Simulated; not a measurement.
H₅NSi, SMILES N[SiH3], an atomisation energy

Computed with the program's Python interface.

Interactive session:
```pycon
>>> from collections import Counter
>>> import dft as az
>>> def energy_of(molecule, charge=0, unpaired=0):
...     calc = (
...         molecule.calculation()
...         .basis(gaussian="def2-SVPD")
...         .functional("r2scan0")
...     )
...     if charge:
...         calc = calc.charge(charge)
...     if unpaired:
...         calc = calc.spin("collinear", total=unpaired)
...     return calc.run(threads=1).report["free_energy_ev"]
...
>>> geometry_ang = [
...     ("N", (-0.0191, -1.1153, -0.1074)),
...     ("Si", (0.1445, 0.608, -0.1519)),
...     ("H", (-1.0939, -1.2741, -0.0765)),
...     ("H", (0.4206, -1.4305, 0.7277)),
...     ("H", (-0.5316, 1.1237, -1.3713)),
...     ("H", (-0.4866, 1.1383, 1.0795)),
...     ("H", (1.6274, 0.8819, -0.1458)),
... ]
>>> molecule = az.Crystal.molecule()
>>> for symbol, xyz in geometry_ang:
...     molecule = molecule.atom(symbol, xyz)
...
>>> unpaired = {"N": 3, "Si": 2, "H": 1}
>>> counts = Counter(site.symbol for site in molecule.cartesian_sites)
>>> atom_energy = {s: energy_of(az.Crystal.molecule().atom(s, (0, 0, 0)), 0, unpaired[s]) for s in counts}

>>> whole = energy_of(molecule, 0, 0)
>>> for s, e in atom_energy.items():
...     print(f"{s:2s} x{counts[s]}  {e:14.5f} eV")
...
N  x1     -1483.47621 eV
Si x1     -7870.73857 eV
H  x5       -13.58464 eV
>>> print(f"H5NSi: {whole:.5f} eV")
H5NSi: -9443.76597 eV
>>> split = sum(counts[s] * e for s, e in atom_energy.items()) - whole
>>> print(f"atomisation energy (no zero-point term): {96.485332 * split:.1f} kJ/mol, {split / sum(counts.values()):.3f} eV an atom")
atomisation energy (no zero-point term): 2086.8 kJ/mol, 3.090 eV an atom
```

2086.8 kJ/mol from the electronic energies, without the zero-point term.

Total energies depend on the basis set; only differences at equal settings carry meaning. The geometry is a force-field or estimated start, not a minimum of this method, and the basis set is short of its limit. All parts are taken at fixed geometry, without zero-point energy. Run time: 3.7 s on 1 thread of Intel(R) Xeon(R) Platinum 8488C (Sapphire Rapids), with other jobs on the host, peak memory 0.21 GiB.

(Lines on the test bed's own set-up are left out of the output.)
